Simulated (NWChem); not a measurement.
**C2H5N (n-methylmethanimine) at PBE0/MIDI!**

What is the electronic atomisation energy of C2H5N (n-methylmethanimine) at PBE0/MIDI!? 

Program for the calculation: NWChem 7.3.0.

## Step 1: The molecule

C2H5N: 8 atoms, total charge 0, spin state singlet. As SMILES, `C=NC`. The coordinates come from a PBE0-D4/def2-TZVP relaxation.

Bond lengths: C1–N2 1.257 Å, N2–C3 1.439 Å, C1–H4 1.100 Å, C1–H5 1.090 Å, C3–H6 1.100 Å, C3–H7 1.093 Å, C3–H8 1.093 Å. Angles: C1–N2–C3 117.9°, N2–C1–H4 123.2°, N2–C1–H5 119.4°, N2–C3–H6 113.7°, N2–C3–H7 109.0°, N2–C3–H8 109.1°, H4–C1–H5 117.3°, H6–C3–H7 109.1°, H6–C3–H8 109.1°, H7–C3–H8 106.7°.

## Step 2: A single-point energy at PBE0/MIDI! (run 1)

Contents of struct.nw:

```
start struct
memory 2200 mb

geometry units angstroms noautosym nocenter noautoz
  C       -0.710300       0.748600      -0.789300
  N        0.446000       0.313400      -0.558400
  C        0.623700      -0.564000       0.568100
  H       -1.585200       0.492200      -0.173900
  H       -0.872600       1.413800      -1.636900
  H       -0.302900      -0.759200       1.127700
  H        1.036200      -1.514100       0.218000
  H        1.365100      -0.130600       1.244700
end

basis "ao basis" spherical bse
  C library "MIDI!"
  N library "MIDI!"
  H library "MIDI!"
end

dft
  xc pbe0
  grid fine
  convergence energy 1e-08
  iterations 100
  mulliken
  noprint "final vectors analysis"
end

task dft energy
```

Started as:

```
$ nwchem struct.nw > struct.out
```

Standard output:

```text
Northwest Computational Chemistry Package (NWChem) 7.3.0
             --------------------------------------------------------

           Job information
           ---------------

    nwchem branch   = 7.3.0
    use scalapack   = T
    input           = struct.nw
    prefix          = struct.
    data base       = ./struct.db
    status          = startup
    nproc           =        1

           Memory information
           ------------------

    heap     =     72089600 doubles =      550.0 Mbytes
    stack    =     72089597 doubles =      550.0 Mbytes
    global   =    144179200 doubles =     1100.0 Mbytes (distinct from heap & stack)
    total    =    288358397 doubles =     2200.0 Mbytes
    verify   = yes
    hardfail = no

[... 34 lines left out ...]
            Nuclear Dipole moment (a.u.)
[... 93 lines left out ...]
          Convergence on energy requested:  1.00D-08
[... 23 lines left out ...]
          Spatial weights used:  Erf1
[... 4 lines left out ...]
          total energy or number of iterations.
[... 28 lines left out ...]
 2-e energy   =     113.843587
[... 41 lines left out ...]
      One electron energy =     -321.884252396074
[... 2 lines left out ...]
 Nuclear repulsion energy =       72.513259553693
[... 29 lines left out ...]
 center of mass
 --------------
 x =   0.21266925 y =   0.26790093 z =  -0.42534289

 moments of inertia (a.u.)
 ------------------
         126.329183844135          46.031600356742         -42.480089619867
          46.031600356742         137.384330759628          56.388639295224
         -42.480089619867          56.388639295224         126.896495907309

     Multipole analysis of the density
     ---------------------------------

     L   x y z        total         alpha         beta         nuclear
     -   - - -        -----         -----         ----         -------
     0   0 0 0     -0.000000    -12.000000    -12.000000     24.000000

     1   1 0 0     -0.404070     -2.321363     -2.321363      4.238655
[... 8 lines of this table left out ...]
     2   0 0 2    -14.372183    -31.175178    -31.175178     47.978173

 Task  times  cpu:        5.5s     wall:        5.5s
 Total times  cpu:        5.6s     wall:        5.6s
```

It took 6.3 s on 1 thread of Intel Xeon Platinum 8259CL at 2.50GHz (Skylake/Cascade Lake), shared host; peak memory 0.11 GiB.

## Step 3: The C atom (run 2)

Contents of calc.nw:

```
START calc
TITLE "C"
memory stack 880 mb heap 220 mb global 1100 mb
GEOMETRY units angstroms noautosym nocenter noautoz
C      0.000000     0.000000     0.000000
END
BASIS spherical bse
* library "MIDI!"
END
DFT
xc pbe0
mult 3
grid fine
convergence energy 1e-08
maxiter 100
mulliken
print low
END
TASK dft energy
```

Run the same way, it converges to -37.57860 Eh (log not shown).

## Step 4: The H atom (run 3)

Contents of sp.nw:

```
start sp
memory total 2200 mb
charge 0

geometry units atomic noautosym nocenter noautoz
  H      0.00000000     0.00000000     0.00000000
end

basis spherical bse
  * library "MIDI!"
end

dft
  xc pbe0
  mult 2
  grid fine
  convergence energy 1e-08
  maxiter 100
  mulliken
  print low
end

task dft energy
```

Run the same way, it converges to -0.49783 Eh (log not shown).

## Step 5: The N atom, same level (run 4)

Contents of n.nw:

```
START n
TITLE "N energy"
memory 2200 mb
GEOMETRY units angstroms noautosym nocenter noautoz
   N      0.000000     0.000000     0.000000
END
BASIS spherical bse
   N library "MIDI!"
END
DFT
   xc pbe0
   mult 4
   grid fine
   convergence energy 1e-08
   iterations 100
   mulliken
   noprint "final vectors analysis"
END
TASK dft energy
```

Run the same way, it converges to -54.22109 Eh (log not shown).

## Step 6: Overview of the runs

| run | level | partner | energy (Eh) | wall time |
| --- | --- | --- | --- | --- |
| 1 | PBE0/MIDI! | base | -133.003018 | 6.3 s |
| 2 | UPBE0/MIDI! | atoms | -37.578601 | 0.72 s |
| 3 | UPBE0/MIDI! | atoms | -0.497833 | 0.62 s |
| 4 | UPBE0/MIDI! | atoms | -54.221088 | 0.76 s |

## Step 7: Results

At PBE0/MIDI!:

```
                     quantity         value
         N atom: total energy  -54.22109 Eh
                 N atom: ⟨S²⟩         3.752
electronic atomisation energy     30.900 eV
```

What this shows: Taking the molecule apart into free atoms costs 30.90 eV (713 kcal/mol), before zero-point energy and without spin-orbit coupling. All runs together took 8.4 s, the longest 6.3 s.
